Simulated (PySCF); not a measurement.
# C2LaO4 (La(ox)+): the cost of one run

Program: PySCF 2.14.0. Level of theory: PBE0, La def2-SVP with ECP46, O def2-SVP, C def2-SVP; scalar-relativistic core potentials, no spin–orbit coupling. These are calculated values, not measurements.

## (1) The system as given

7 atoms, charge 1, spin multiplicity 1.

Bond lengths: La1–O2 2.560 Å, La1–O3 2.560 Å, La1–C4 3.427 Å, La1–C5 3.427 Å, O2–C4 1.275 Å, O3–C5 1.275 Å, C4–C5 1.560 Å, C4–O6 1.239 Å, C5–O7 1.239 Å. Angles: O2–La1–O3 62.6°, O2–La1–C4 18.1°, O2–La1–C5 44.5°, O3–La1–C4 44.5°, O3–La1–C5 18.1°, C4–La1–C5 26.3°, La1–O2–C4 123.1°, La1–O3–C5 123.1°, La1–C4–O2 38.7°, La1–C4–C5 76.8°, La1–C4–O6 165.8°, O2–C4–C5 115.6°, O2–C4–O6 127.0°, C5–C4–O6 117.4°, La1–C5–O3 38.7°, La1–C5–C4 76.8°, La1–C5–O7 165.8°, O3–C5–C4 115.6° and more.

As a file:

```xyz
7
C2LaO4
La    0.0000    0.0000    0.0000
O     1.3300    0.0000    2.1874
O    -1.3300    0.0000    2.1874
C     0.7800    0.0000    3.3374
C    -0.7800    0.0000    3.3374
O     1.3500    0.0000    4.4374
O    -1.3500    0.0000    4.4374
```

Formal oxidation states: La +3. Ligands: ox is oxalate.

## (2) SCF at the start, singlet

File run.py (the lines that set the calculation):

```python
mol = gto.M(atom='''
La     0.00000     0.00000     0.00000
O      1.33000     0.00000     2.18740
O     -1.33000     0.00000     2.18740
C      0.78000     0.00000     3.33740
C     -0.78000     0.00000     3.33740
O      1.35000     0.00000     4.43740
O     -1.35000     0.00000     4.43740''',
    basis={'La': 'def2-SVP', 'O': 'def2-SVP', 'C': 'def2-SVP'},
    ecp={'La': 'def2-SVP'},
    charge=1, spin=0)
mf = dft.RKS(mol, xc='PBE0')
mf.grids.atom_grid = (50, 194)  # f atoms: unpruned, at least (60, 302)
mf = mf.density_fit()  # fitting sets: La def2-universal-JKFIT, O def2-universal-JKFIT, C def2-universal-JKFIT
mf.conv_tol = 1e-08; mf.max_cycle = 55
mf.kernel(dm0)  # dm0: free metal ions and neutral atoms
```

Started as:

```sh
OMP_NUM_THREADS=2 python run.py
```

Q: Estimate wall time and peak memory on 2 threads of Intel Xeon 6975P-C (Granite Rapids), shared host.

About 4.5 s, with a peak of 0.6 GiB.
